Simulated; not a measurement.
# Exchange and kinetic functionals tested on atomic densities: Bi⁸¹⁺, Og, Tc, Kr, Hs⁺, Br¹²⁺

Aim: take each self-consistent density and evaluate many functionals on it, against the exact exchange and kinetic energies of the same orbitals. Every spin shell is full or empty, so the densities are truly spherical.

Method: non-relativistic Kohn-Sham, exchange-only B88, spin-polarised, spherical densities, point nucleus; open shells are filled with parallel spins first. Code: a radial shooting solver on a logarithmic mesh, Libxc functionals.

### 1 Starting point

| Quantity | Value |
| --- | --- |
| species | Bi⁸¹⁺ ([He]), Og ([Rn] 5f14 6d10 7s2 7p6), Tc ([Kr] 4d5 5s2), Kr ([Kr]), Hs⁺ ([Rn] 5f14 6d5 7s2), Br¹²⁺ ([Ar] 3d5) |

In the logs a row gives level, spin channel, occupation and eigenvalue; Etot, Ekin, Encl (electron-nucleus), Eh (Hartree) and Exc are energies, all in hartree; err is the last residual, it the number of iterations.

### 2 Bi⁸¹⁺, [He]

The run's settings:

```text
Z 83
configuration [He]
relativity non-relativistic
functional b88,
spin polarised
nucleus point
```

Log:

```text
1s      1   1.0000       -3373.60003095
1s      2   1.0000       -3373.60003095
Etot -6836.79103459588
Ekin 6836.791032683288
Encl -13725.669373203655
Eh 103.28702504784916
Exc -51.199719123362456
err 2.6608339159614816e-11
it 13
```

The top filled level is 1s, -91800 eV. Exact exchange of these orbitals: -51.6435 hartree.

From the orbitals of this run (lengths in bohr):

```csv
level,occupation,energy (eV),<r>,outermost maximum (interpolated),90 % within,nodes
1s,2,-91800,0.01816,0.0121,0.0322,0
```

The radial density on a logarithmic grid:

```csv
r (bohr),4πr²ρ (e/bohr)
0.000652,1.733
0.000823,2.680
0.00103,4.053
0.00130,6.164
0.00162,9.140
0.00203,13.37
0.00256,19.47
0.00320,27.39
0.00404,37.92
0.00506,50.15
0.00633,63.59
0.00798,76.92
0.00998,86.39
0.0125,89.30
0.0157,82.82
0.0197,67.43
0.0248,45.85
0.0311,25.63
0.0389,11.07
0.0490,3.304
0.0614,0.6803
```

### 3 Og, [Rn] 5f14 6d10 7s2 7p6

The run's settings:

```text
Z 118
configuration [Rn] 5f14 6d10 7s2 7p6
relativity non-relativistic
functional b88,
spin polarised
nucleus point
```

Log:

```text
1s      1   1.0000       -6190.32407303
2s      1   1.0000       -1130.23839911
2p      1   3.0000       -1102.24518731
3s      1   1.0000        -310.80737643
3p      1   3.0000        -296.34841476
3d      1   5.0000        -269.29006336
4s      1   1.0000         -91.11649445
4p      1   3.0000         -83.87666462
4d      1   5.0000         -70.23628272
4f      1   7.0000         -50.96205441
5s      1   1.0000         -24.15017070
5p      1   3.0000         -20.87915976
5d      1   5.0000         -14.87890801
5f      1   7.0000          -7.01318527
6s      1   1.0000          -4.82156920
6p      1   3.0000          -3.62167013
6d      1   5.0000          -1.61952496
7s      1   1.0000          -0.51060088
7p      1   3.0000          -0.23449675
1s      2   1.0000       -6190.32407303
2s      2   1.0000       -1130.23839911
2p      2   3.0000       -1102.24518731
3s      2   1.0000        -310.80737643
3p      2   3.0000        -296.34841476
3d      2   5.0000        -269.29006336
4s      2   1.0000         -91.11649445
4p      2   3.0000         -83.87666462
4d      2   5.0000         -70.23628272
4f      2   7.0000         -50.96205441
5s      2   1.0000         -24.15017070
5p      2   3.0000         -20.87915976
5d      2   5.0000         -14.87890801
5f      2   7.0000          -7.01318527
6s      2   1.0000          -4.82156920
6p      2   3.0000          -3.62167013
6d      2   5.0000          -1.61952496
7s      2   1.0000          -0.51060088
7p      2   3.0000          -0.23449675
Etot -46324.36959518125
Ekin 46324.36958621291
Encl -109611.09542450806
Eh 17608.136455619337
Exc -645.7802125054324
err 1.057112455167055e-08
it 12
```

Highest occupied level: 7p at -6.381 eV. Exact exchange of these orbitals: -645.709 hartree.

### 4 Tc, [Kr] 4d5 5s2

The run's settings:

```text
Z 43
configuration [Kr] 4d5 5s2
relativity non-relativistic
functional b88,
spin polarised
nucleus point
```

Log:

```text
1s      1   1.0000        -746.80793459
2s      1   1.0000        -104.65063395
2p      1   3.0000         -96.62768397
3s      1   1.0000         -18.11830883
3p      1   3.0000         -15.00446894
3d      1   5.0000          -9.28569910
4s      1   1.0000          -2.56276946
4p      1   3.0000          -1.65647290
4d      1   5.0000          -0.28525469
5s      1   1.0000          -0.17667565
1s      2   1.0000        -746.80822941
2s      2   1.0000        -104.62620367
2p      2   3.0000         -96.60986757
3s      2   1.0000         -18.10538589
3p      2   3.0000         -14.98952074
3d      2   5.0000          -9.26288148
4s      2   1.0000          -2.42675500
4p      2   3.0000          -1.51234466
4d      2   0.0000          -0.14167019
5s      2   1.0000          -0.12197450
Etot -4204.836177714412
Ekin 4204.836177568543
Encl -10010.142659981884
Eh 1724.8047935789982
Exc -124.3344888800687
err 1.0961883068680357e-09
it 15
```

The top filled level is 5s down, -3.319 eV. Exact exchange of these orbitals: -124.256 hartree.

### 5 Kr, [Kr]

The run's settings:

```text
Z 36
configuration [Kr]
relativity non-relativistic
functional b88,
spin polarised
nucleus point
```

Log:

```text
1s      1   1.0000        -510.87127181
2s      1   1.0000         -66.34690923
2p      1   3.0000         -60.02546920
3s      1   1.0000          -9.29684088
3p      1   3.0000          -7.05078300
3d      1   5.0000          -3.02114116
4s      1   1.0000          -0.77788246
4p      1   3.0000          -0.30526702
1s      2   1.0000        -510.87127181
2s      2   1.0000         -66.34690923
2p      2   3.0000         -60.02546920
3s      2   1.0000          -9.29684088
3p      2   3.0000          -7.05078300
3d      2   5.0000          -3.02114116
4s      2   1.0000          -0.77788246
4p      2   3.0000          -0.30526702
Etot -2752.100619739429
Ekin 2752.1006196636754
Encl -6581.70634830006
Eh 1171.302953769175
Exc -93.79784487221934
err 2.685721416041515e-09
it 14
```

Highest occupied level: 4p at -8.307 eV. Exact exchange of these orbitals: -93.7211 hartree.

### 6 Hs⁺, [Rn] 5f14 6d5 7s2

The run's settings:

```text
Z 108
configuration [Rn] 5f14 6d5 7s2
relativity non-relativistic
functional b88,
spin polarised
nucleus point
```

Log:

```text
1s      1   1.0000       -5151.12331094
2s      1   1.0000        -923.32680232
2p      1   3.0000        -898.13751099
3s      1   1.0000        -245.69089712
3p      1   3.0000        -232.91316913
3d      1   5.0000        -209.01467070
4s      1   1.0000         -67.84474389
4p      1   3.0000         -61.60988355
4d      1   5.0000         -49.89325069
4f      1   7.0000         -33.40458642
5s      1   1.0000         -16.09610984
5p      1   3.0000         -13.42544592
5d      1   5.0000          -8.60099567
5f      1   7.0000          -2.56166720
6s      1   1.0000          -2.71859466
6p      1   3.0000          -1.89689773
6d      1   5.0000          -0.66156148
7s      1   1.0000          -0.42071698
1s      2   1.0000       -5151.12334850
2s      2   1.0000        -923.31989717
2p      2   3.0000        -898.13213179
3s      2   1.0000        -245.68842946
3p      2   3.0000        -232.91089897
3d      2   5.0000        -209.01068021
4s      2   1.0000         -67.84079016
4p      2   3.0000         -61.60557351
4d      2   5.0000         -49.88794252
4f      2   7.0000         -33.39959850
5s      2   1.0000         -16.08624471
5p      2   3.0000         -13.41559430
5d      2   5.0000          -8.59000526
5f      2   7.0000          -2.53992956
6s      2   1.0000          -2.61881779
6p      2   3.0000          -1.78224172
6d      2   0.0000          -0.53150520
7s      2   1.0000          -0.36402188
Etot -37553.92155590513
Ekin 37553.92154989087
Encl -89032.99678167088
Eh 14486.442139880623
Exc -561.2884640057348
err 1.4297269907399361e-08
it 13
```

Highest occupied level: 7s down at -9.906 eV. Exact exchange of these orbitals: -561.065 hartree.

### 7 Br¹²⁺, [Ar] 3d5

The run's settings:

```text
Z 35
configuration [Ar] 3d5
relativity non-relativistic
functional b88,
spin polarised
nucleus point
```

Log:

```text
1s      1   1.0000        -493.40875980
2s      1   1.0000         -74.30566607
2p      1   3.0000         -68.21198615
3s      1   1.0000         -19.50111610
3p      1   3.0000         -17.37158516
3d      1   5.0000         -13.68255289
1s      2   1.0000        -493.40733221
2s      2   1.0000         -74.01708218
2p      2   3.0000         -68.00105185
3s      2   1.0000         -19.10356957
3p      2   3.0000         -16.96589487
3d      2   0.0000         -13.22929457
Etot -2510.8177387187125
Ekin 2510.817738658552
Encl -5722.662452979447
Eh 780.8874166767787
Exc -79.86044107459634
err 1.2483056681250053e-09
it 14
```

Highest occupied level: 3d up at -372.32 eV. Exact exchange of these orbitals: -79.9196 hartree.

### 8 All runs together

```csv
error in magnitude (%),Bi⁸¹⁺,Og,Tc,Kr,Hs⁺,Br¹²⁺
"exchange, LDA",-14.22,-3.22,-5.14,-5.51,-3.32,-6.25
"exchange, PW86",-0.34,-0.54,-0.07,+0.05,-0.49,-0.05
"exchange, OPTX",-0.60,+2.29,+1.08,+0.89,+2.23,+0.68
"exchange, G96",-0.40,+0.45,+0.36,+0.34,+0.47,+0.19
"exchange, EV93",+3.71,-0.64,-0.16,-0.01,-0.59,+0.19
"exchange, revTPSS",+0.01,-0.90,-0.86,-0.79,-0.89,-0.86
"exchange, r2SCAN",+0.01,-0.30,-0.06,-0.00,-0.26,-0.10
"exchange, TASK",+0.01,-1.60,-2.33,-2.41,-1.62,-2.46
"exchange, MVS",+0.01,-0.02,+0.05,+0.06,+0.01,-0.10
"kinetic, Thomas-Fermi",-8.26,-4.08,-5.53,-5.87,-4.18,-6.13
"kinetic, von Weizsacker",+0.00,-68.95,-56.30,-53.66,-68.01,-51.51
"kinetic, TF + vW",+91.74,+26.98,+38.17,+40.46,+27.81,+42.36
"kinetic, TF + vW/9",+2.85,-0.63,-0.68,-0.73,-0.62,-0.74
"kinetic, LC94",+2.34,+0.03,+0.08,+0.04,+0.04,-0.00
"kinetic, revAPBEK",+3.07,+0.15,+0.34,+0.33,+0.17,+0.31
"kinetic, Perdew 92",+2.88,-0.62,-0.67,-0.72,-0.62,-0.73
"kinetic, Pearson",-2.24,-0.74,-0.96,-1.06,-0.75,-1.20
"kinetic, Ernzerhof",+6.82,-0.46,-0.37,-0.39,-0.44,-0.32
```

In words: Negative means that the magnitude is too small. For exchange the mean absolute error is least for MVS (0.04 %) and largest for LDA (6.28 %). Among the orbital-free kinetic functionals LC94 (0.42 %) does best and von Weizsacker (49.74 %) worst. The functionals are evaluated on one density each, not self-consistently.

Run times: 6 timed runs behind this took 0.13 to 0.73 s of wall time each (median 0.45 s), on one thread (processor not recorded).
